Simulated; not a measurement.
Geometry optimisation, DFT PBEsol, scalar-relativistic, plane waves, PAW.

Input:

```yaml
crystal:
  lattice:
    - [5.488, 0.0, 0.0]
    - [0.0, 5.488, 0.0]
    - [0.0, 0.0, 20.232]
  atoms:
    - { symbol: Mn, position: [0.0, 0.0, 0.04942665], spin: 3.5 }
    - { symbol: Se, position: [0.0, 0.0, 0.18505338] }
    - { symbol: Mn, position: [0.5, 0.5, 0.04942665], spin: 3.5 }
    - { symbol: Se, position: [0.5, 0.5, 0.18505338] }
    - { symbol: Mn, position: [0.0, 0.5, 0.18505338], spin: 3.5 }
    - { symbol: Se, position: [0.0, 0.5, 0.04942665] }
    - { symbol: Mn, position: [0.5, 0.0, 0.18505338], spin: 3.5 }
    - { symbol: Se, position: [0.5, 0.0, 0.04942665] }
    - { symbol: Mn, position: [0.0, 0.0, 0.32068011], spin: 3.5 }
    - { symbol: Se, position: [0.0, 0.0, 0.45630684] }
    - { symbol: Mn, position: [0.5, 0.5, 0.32068011], spin: 3.5 }
    - { symbol: Se, position: [0.5, 0.5, 0.45630684] }
    - { symbol: Mn, position: [0.0, 0.5, 0.45630684], spin: 3.5 }
    - { symbol: Se, position: [0.0, 0.5, 0.32068011] }
    - { symbol: Mn, position: [0.5, 0.0, 0.45630684], spin: 3.5 }
    - { symbol: Se, position: [0.5, 0.0, 0.32068011] }
    - { symbol: S, position: [0.5, 0.75, 0.55960854], spin: 1.0 }
    - { symbol: H, position: [0.16666667, 0.33333333, 0.51364176] }
magnetization:
  spin_polarized: true
basis:
  ecutwfc: 420.0
kpoints:
  mp_grid: { grid: [2, 2, 1] }
hamiltonian:
  xc: pbesol
scf:
  occupations: { method: fermi_dirac, width: 0.05 }
  lower_state_search: "off"
relax:
  f_tol: 0.03
  max_steps: 60
  adjacent_minimum: "off"
  constraints: [{ sites: [0, 2, 5, 7] }]
```

Launched with:

```bash
$ dft run input.yaml --threads 4 --pin off --max-ram 10240MiB --backend cpu --events-out ev --progress --plain --runs-dir out
```

**Question.** Where does it end, and by what steps?

**Answer.** The forces met the threshold. No Hubbard correction was used and the magnetic state wasn't searched. Limits of this set-up: coarse k mesh, slab without dipole correction. After 10 steps the energy has fallen by 1.532 eV; H18 moved furthest, 1.30 Å. Parted: Se12–S17.

```tsv
step	energy less start (eV)	largest force component (eV/Å)	accepted
0	0.0000	1.724	yes
1	-0.6069	0.950	yes
2	-0.9561	0.766	yes
3	-1.1765	0.311	yes
4	-1.3493	0.284	yes
5	-1.4677	0.186	yes
6	-1.5077	0.190	yes
7	-1.5235	0.090	yes
8	-1.5295	0.048	yes
9	-1.5304	0.045	yes
10	-1.5315	0.021	yes
```

```xyz
18
Lattice="5.4880 0.0000 0.0000 0.0000 5.4880 0.0000 0.0000 0.0000 20.2320" Properties=species:S:1:pos:R:3
Mn 0.000 0.000 1.000
Se 0.001 -0.010 3.619
Mn 2.744 2.744 1.000
Se 2.745 2.735 3.618
Mn 0.001 2.727 3.541
Se 0.000 2.744 1.000
Mn 2.746 -0.011 3.560
Se 2.744 0.000 1.000
Mn 0.003 -0.002 6.171
Se 0.002 -0.007 8.658
Mn 2.744 2.697 6.185
Se 2.745 2.706 8.687
Mn 0.004 2.707 8.601
Se 0.001 2.729 6.113
Mn 2.743 0.025 8.793
Se 2.745 -0.016 6.225
S 2.756 5.227 10.822
H -0.003 2.725 10.185
```

Whether the end is a true minimum wasn't checked by a vibrational analysis.

Time of the run: 2.8 min on 4 threads of Arm Neoverse V1 (shared host), peak memory 2.2 GiB.
